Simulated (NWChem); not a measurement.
Species: bromotrifluoromethane (CBrF3); SMILES BrC(F)(F)F

```xyz
5

F      0.8757     0.8757    -1.2687
C      0.0000     0.0000    -0.8182
F      0.3205    -1.1962    -1.2687
F     -1.1962     0.3205    -1.2687
Br     0.0000     0.0000     1.1129
```
Atoms are numbered in this order, from 1.

Computed with NWChem. Pople sets run with spherical d functions. STO-3G and 3-21G are far too small for this property and stand as cheap habits. All runs use the structure optimised with PBE0/def2-SVP. GIAO values for the isolated, static molecule; σ is the absolute isotropic shielding, δ = σ(reference) − σ with the isolated reference molecule computed at the same levels (13C: tetramethylsilane, 19F: trichlorofluoromethane). Spin-orbit effects, on the heavy nuclei and on their neighbours, are missing.

For level Hartree-Fock/STO-3G:

| Property | Value |
|---|---|
| δ F1 (ppm) | -37.7 |
| δ C2 (ppm) | 105.9 |
| σ Br5 (ppm) | 2757.9 |

What are these values for level B3LYP/6-311G**?

The δ F1 (ppm) is -27.3 and the δ C2 (ppm) comes out as 139.9. The σ Br5 (ppm) comes out as 1659.0.
